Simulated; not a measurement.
# CdF2: the cost of one run

Computed with an electronic-structure code (DFT PBE, scalar-relativistic, plane waves, PAW, unless a step's input says otherwise).

### Step 1. The starting structure

Symmetry: P-1, No. 2, triclinic system. Conventional cell: a = 3.858 Å, b = 3.858 Å, c = 6.217 Å, α = 83.27°, β = 84.05°, γ = 60.22°. Around Cd (site symmetry -1) lie 6 Cl at 2.65 to 2.66 Å. Cl (site symmetry 1) has 3 Cd at 2.65 to 2.66 Å as nearest neighbours.

Structure file:

```
Cd Cl
1.0
     3.85762    0.00000    0.00000
     1.91618    3.34838    0.00000
     0.64467    0.47110    6.16545
Cd Cl
1 2
Cartesian
  2.8869 1.6742 0.0000
  4.8151 2.7886 1.4370
  1.6034 1.0308 4.7285
```

The structure comes from the Materials Project (structure only).

### Step 2. Substitution of an element, cell strained: Cl → F, first probe

Against the listed cell: F takes all sites of Cl, and lengths are scaled by 0.845 as a first guess of the size; strain xx, yy, zz, yz, xz, xy = +0.3, +0.3, +0.3, +0.0, +0.0, +0.0 %.

Contents of input.yaml:

```yaml
crystal:
  lattice:
    - [3.268636501, 0.0, 0.0]
    - [1.6236176739, 2.8371445332, 0.0]
    - [0.5462448034, 0.3991691462, 5.2241103361]
  atoms:
    - { symbol: Cd, position: [0.5, 0.5, 0.0] }
    - { symbol: F, position: [0.81184542, 0.80003751, 0.23307022] }
    - { symbol: F, position: [0.18815458, 0.19996249, 0.76692978] }
basis:
  ecutwfc: 420
kpoints:
  mp_grid: { grid: [6, 6, 4] }
hamiltonian:
  xc: pbe
scf:
  occupations: { method: gaussian, width: 0.1 }
output:
  forces: true
  stress: true
  eigenvalues: true
```

The run is started by

```bash
> dft run input.yaml --threads 1 --pin off --max-ram 1331MiB --backend cpu --events-out ev --progress --plain --runs-dir out
```

**Question.** How long does this run take on 1 thread of an x86-64 CPU, shared host, and how much memory does it need?

About 6 s, with a peak of 0.37 GiB.
